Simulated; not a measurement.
# PaRh3 (AuCu3 type): a single-point run

Wanted: a converged single-point run for PaRh3 (AuCu3 type), and a check of what comes out. The structure is shown as the input types it.

Method: DFT PBE, scalar-relativistic, plane waves, PAW.

**1. The starting structure**

The structure is cubic, space group Pm-3m (No. 221). Conventional cell: a = 4.051 Å, b = 4.051 Å, c = 4.051 Å, α = 90.00°, β = 90.00°, γ = 90.00°. Around Pa (site symmetry m-3m) lie 12 Rh at 2.86 Å. Around Rh (site symmetry 4/mmm) lie 4 Pa at 2.86 Å and 8 Rh at 2.86 Å.

Coordinates:

```cif
data_structure
_symmetry_space_group_name_H-M 'P 1'
_symmetry_Int_Tables_number 1
_cell_length_a 4.0510
_cell_length_b 4.0510
_cell_length_c 4.0510
_cell_angle_alpha 90.000
_cell_angle_beta 90.000
_cell_angle_gamma 90.000
_cell_volume 66.48
loop_
_atom_site_label
_atom_site_type_symbol
_atom_site_fract_x
_atom_site_fract_y
_atom_site_fract_z
_atom_site_occupancy
Pa1 Pa 0.00000 0.00000 0.00000 1
Rh1 Rh 0.00000 0.50000 0.50000 1
Rh2 Rh 0.50000 0.50000 0.00000 1
Rh3 Rh 0.50000 0.00000 0.50000 1
```

**2. The calculation**

The input, input.yaml:

```yaml
crystal:
  lattice:
    - [4.0510409428, 0.0, 0.0]
    - [0.0, 4.0510409428, 0.0]
    - [0.0, 0.0, 4.0510409428]
  atoms:
    - { symbol: Pa, position: [0.0, 0.0, 0.0], spin: 2.0 }
    - { symbol: Rh, position: [0.0, 0.5, 0.5] }
    - { symbol: Rh, position: [0.5, 0.5, 0.0] }
    - { symbol: Rh, position: [0.5, 0.0, 0.5] }
basis:
  ecutwfc: 420
  ecutrho_ratio: 1
kpoints:
  mp_grid: { grid: [8, 8, 8] }
hamiltonian:
  xc: pbe
scf:
  occupations: { method: gaussian, width: 0.05 }
  max_iter: 50
output:
  forces: true
  stress: true
magnetization:
  spin_polarized: true
```

The run is started by

```
dft run input.yaml --threads 2 --pin off --max-ram 2662MiB --backend cpu --events-out ev --progress --plain --runs-dir out
```

Q: Will this input give a usable result? If not, why, and what should change?

This run ends as converged, with warnings (cutoff below recommended, seeded moment not kept). Its log warns: «basis.ecutrho_ratio = 1 (ecutrho = 420 eV) is below the records' recommended 1680 eV»

Look at the input: basis.ecutrho_ratio is 1. The grid or cutoff for the density and potential is too coarse for the wavefunction basis: a density holds Fourier components up to twice the waves' wavevector.

To check: set basis.ecutrho_ratio to 4.

The run behind this (4 atoms in its input) took 14 s of wall time on 2 threads (processor not recorded). The program was a development build.
